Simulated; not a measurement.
**ZnH₄O₂: a reaction over two bond lengths**

Method: RKS SPW92 (LDA)/def2-SVP; program: unnamed code.

## Step 1: Reference: ZnH₄O₂ by itself

Contents of input.yaml:

```yaml
crystal:
  periodic: [false, false, false]
  atoms:
    - { symbol: Zn, position_ang: [0.225513, -0.490263, -0.076338] }
    - { symbol: H, position_ang: [-0.672126, 0.832661, -1.305376] }
    - { symbol: O, position_ang: [0.776801, -2.143093, 0.34794] }
    - { symbol: H, position_ang: [-0.412854, 1.322006, -0.491303] }
    - { symbol: O, position_ang: [0.115308, 1.58193, 0.642577] }
    - { symbol: H, position_ang: [0.599377, -2.755422, -0.391438] }
    - { symbol: H, position_ang: [-0.631919, 1.652281, 1.273938] }
basis:
  gaussian: { orbitals: def2-SVP }
hamiltonian:
  xc: lda
output:
  forces: true
relax:
  f_tol: 0.02
  max_steps: 120
  constraints:
    - { distance: [0, 4] }
    - { distance: [1, 3] }
    - { distance: [0, 1] }
    - { distance: [3, 4] }
  escape_saddle: false
```

Command:

```sh
$ dft run input.yaml --threads 1 --pin off --max-ram 2560MiB --backend cpu --events-out ev --progress --plain --runs-dir out
```

**Question.** How long does this run take on 1 thread of Intel Xeon Platinum 8259CL at 2.50GHz (Skylake/Cascade Lake), shared host, and how much memory does it need?

About 9 s, with a peak of 0.16 GiB.
